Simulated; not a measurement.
# LiCu2O2 (Pnma): which magnetic order lies lowest

An exercise on one series of results from a longer session: the logs are not shown, and one member is left open.

Method: DFT PBE, scalar-relativistic, plane waves, PAW.

## The starting structure

Symmetry: Pnma, No. 62, orthorhombic system. Conventional cell: a = 5.738 Å, b = 2.886 Å, c = 12.645 Å, α = 90.00°, β = 90.00°, γ = 90.00°. Around Li (site symmetry m) lie 5 O at 2.08 to 2.13 Å. Cu (site symmetry m) is surrounded by 4 O at 1.99 to 2.01 Å. Cu (site symmetry m) is surrounded by 2 O at 1.86 to 1.88 Å. Around O (site symmetry m) lie 3 Cu at 1.86 to 1.99 Å and 2 Li at 2.10 Å. Around O (site symmetry m) lie 3 Cu at 1.88 to 2.01 Å and 3 Li at 2.08 to 2.13 Å.

Coordinates:

```
CELL_PARAMETERS angstrom
5.73825 0.00000 0.00000
0.00000 2.88604 0.00000
0.00000 0.00000 12.64468
ATOMIC_POSITIONS crystal
Li 0.86611 0.75000 0.42808
Li 0.13389 0.25000 0.57192
Li 0.36611 0.75000 0.07192
Li 0.63389 0.25000 0.92808
Cu 0.62292 0.25000 0.60108
Cu 0.12292 0.25000 0.89892
Cu 0.87708 0.75000 0.10108
Cu 0.62085 0.25000 0.24162
Cu 0.37915 0.75000 0.75838
Cu 0.12085 0.25000 0.25838
Cu 0.87915 0.75000 0.74162
Cu 0.37708 0.75000 0.39892
O 0.38496 0.75000 0.61126
O 0.11504 0.25000 0.11126
O 0.88496 0.75000 0.88874
O 0.63500 0.25000 0.09286
O 0.36500 0.75000 0.90714
O 0.13500 0.25000 0.40714
O 0.61504 0.25000 0.38874
O 0.86500 0.75000 0.59286
```

This cell comes from an earlier session at PBE: 10.470 Å³/atom at 0.02 GPa, on a 6×12×4 mesh.

Set-up of the first run:

The input, input.yaml:

```yaml
crystal:
  lattice:
    - [5.7382536298, 0.0, 0.0]
    - [0.0, 2.886039919, 0.0]
    - [0.0, 0.0, 12.6446830428]
  atoms:
    - { symbol: Li, position: [0.8661072381, 0.75, 0.4280849906] }
    - { symbol: Li, position: [0.1338927619, 0.25, 0.5719150094] }
    - { symbol: Li, position: [0.3661072381, 0.75, 0.0719150094] }
    - { symbol: Li, position: [0.6338927619, 0.25, 0.9280849906] }
    - { symbol: Cu, position: [0.6229160139, 0.25, 0.6010829591], spin: 1.0 }
    - { symbol: Cu, position: [0.1229160139, 0.25, 0.8989170409], spin: 1.0 }
    - { symbol: Cu, position: [0.8770839861, 0.75, 0.1010829591], spin: -1.0 }
    - { symbol: Cu, position: [0.6208546833, 0.25, 0.2416229055] }
    - { symbol: Cu, position: [0.3791453167, 0.75, 0.7583770945] }
    - { symbol: Cu, position: [0.1208546833, 0.25, 0.2583770945] }
    - { symbol: Cu, position: [0.8791453167, 0.75, 0.7416229055] }
    - { symbol: Cu, position: [0.3770839861, 0.75, 0.3989170409], spin: -1.0 }
    - { symbol: O, position: [0.3849598032, 0.75, 0.6112581927] }
    - { symbol: O, position: [0.1150401968, 0.25, 0.1112581927] }
    - { symbol: O, position: [0.8849598032, 0.75, 0.8887418073] }
    - { symbol: O, position: [0.6350009021, 0.25, 0.0928614007] }
    - { symbol: O, position: [0.3649990979, 0.75, 0.9071385993] }
    - { symbol: O, position: [0.1350009021, 0.25, 0.4071385993] }
    - { symbol: O, position: [0.6150401968, 0.25, 0.3887418073] }
    - { symbol: O, position: [0.8649990979, 0.75, 0.5928614007] }
basis:
  ecutwfc: 420
  ecutrho_ratio: 4
kpoints:
  mp_grid: { grid: [6, 12, 4] }
hamiltonian:
  xc: pbe
scf:
  occupations: { method: gaussian, width: 0.05 }
  lower_state_search: "off"
output:
  forces: true
  stress: true
  eigenvalues: true
  populations: true
magnetization:
  spin_polarized: true
```

Started as:

```sh
$ dft run input.yaml --threads 8 --pin off --max-ram 22528MiB --backend cpu --events-out ev --progress --plain --runs-dir out
```

Among the steps run: Antiferromagnetic, in the cell as typed; Ferrimagnetic, in the cell as typed; No spin polarisation.

One table of the session follows, with a row left open; its other results are not shown here.

```
                                      order  above the lowest (meV/atom)  gap on the mesh (eV)
                              ferromagnetic                          0.7                  0.10
antiferromagnetic, in the cell as typed (1)                            ?                     ?
antiferromagnetic, in the cell as typed (2)                          0.0                  0.35
antiferromagnetic, in the cell as typed (3)                          0.2                  0.27
        ferrimagnetic, in the cell as typed                          0.3                  0.11
                       no spin polarisation                         21.3                  0.00
```

**Question.** Estimate the row for antiferromagnetic, in the cell as typed (1).

As computed: above the lowest (meV/atom): 0.4; gap on the mesh (eV): 0.19. In the column «above the lowest (meV/atom)» it lies between ferrimagnetic, in the cell as typed (0.3) and ferromagnetic (0.7).

The first row is the run of the earlier session that started with parallel moments (-2917.9326 eV/atom).

The work goes on in this order: antiferromagnetic, in the cell as typed (2), the lowest.

Caveats from the session: Only these orders were tried, at zero temperature; the one found in experiment may not be among them.

Wall-clock times with 20 atoms in the input, where recorded: PBE single point (5 runs), 15 s to 2.8 min each; PBE fixed-volume relaxation, 2.4 min; PBE cell relaxation, 5.4 min. They ran on 8 threads of Intel Xeon Platinum 8488C (Sapphire Rapids). The times give a sense of scale, and aren't a controlled comparison. The hosts were shared, and the program was a development build.
